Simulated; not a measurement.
# Monolayer of MoSe2, 3 atoms, biaxial strain +6.0 %

Aim: the perfect cell at several levels of theory (PBEsol, HSE06 and r²SCAN), as the reference that defects and stacks are counted from.

Method: density functional theory, PAW datasets, plane waves.

## Step 1: The system as built

3 atoms (1 Mo, 2 Se); a = 3.464 Å, b = 3.464 Å, c = 18.000 Å, α = 90.00°, β = 90.00°, γ = 120.00°.

Steps to follow: (2) PBEsol relaxation at a 9×9×1 mesh, on 7 threads of Arm Neoverse-V2; (3) HSE06 single point at a 6×6×1 mesh, on 7 threads of Arm Neoverse-V2; (4) r²SCAN single point at a 6×6×1 mesh, on 7 threads of Arm Neoverse-V2.

Coordinates:

```
CELL_PARAMETERS angstrom
3.46355 0.00000 0.00000
-1.73177 2.99952 0.00000
0.00000 0.00000 18.00000
ATOMIC_POSITIONS crystal
Mo 0.33333 0.66667 0.50000
Se 0.66667 0.33333 0.59240
Se 0.66667 0.33333 0.40760
```

## Step 2: Relaxation of the positions (PBEsol)

in.yaml

```yaml
crystal:
  lattice:
    - [3.463549, 0.000000, 0.000000]
    - [-1.731774, 2.999521, 0.000000]
    - [0.000000, 0.000000, 18.000000]
  atoms:
    - { symbol: Mo, position: [0.333333, 0.666667, 0.500000] }
    - { symbol: Se, position: [0.666667, 0.333333, 0.592395] }
    - { symbol: Se, position: [0.666667, 0.333333, 0.407605] }
kpoints:
  mp_grid: { grid: [9, 9, 1] }
hamiltonian:
  xc: pbesol
scf:
  occupations: { method: fermi_dirac, width: 0.01 }
relax:
  f_tol: 0.03
  max_steps: 80
  escape_saddle: false
  adjacent_minimum: "off"
output:
  forces: true
  eigenvalues: true
  populations: true
```

The run is started by

```console
$ dft run in.yaml --threads 7 --pin off --max-ram 13300MiB --runs-dir r --events-out ev --progress --plain
```

After this run come: Single point with HSE06; r²SCAN on the same atoms.

**Question.** What will these runs give? Wanted: for each run, top filled to lowest empty; top filled below vacuum; energy.

**Answer**, as computed:

| level | time | k points | top filled to lowest empty (eV) | top filled below vacuum (eV) | energy (eV/atom) |
| --- | --- | --- | --- | --- | --- |
| PBEsol, relaxation | 4.3 s (7 CPU threads) | 9×9×1 | 0.74 | 5.35 | -5249.2424 |
| HSE06 | 19 s (7 CPU threads) | 6×6×1 | 1.14 | 5.75 | -5300.3067 |
| r²SCAN | 2.5 s (7 CPU threads) | 6×6×1 | 0.80 | 5.50 | -5308.6316 |

| quantity | value |
| --- | --- |
| relaxation | 3 recorded steps, 0.06 eV gained |
| largest shift | 0.06 Å (Se2 and others alike) |

**In words.** The relaxation lowers the energy by 0.06 eV; the largest shift is 0.06 Å (Se2 and others alike). At the same k points, r²SCAN gives a spacing 0.35 eV smaller than the 1.14 eV of HSE06. Rows on different k points differ by sampling as well as by level. The HSE06 single point took about 7.6 times as long as the r²SCAN one on the same kind of device. Spin–orbit coupling is left out, which matters for the band edges of the heavier elements here.
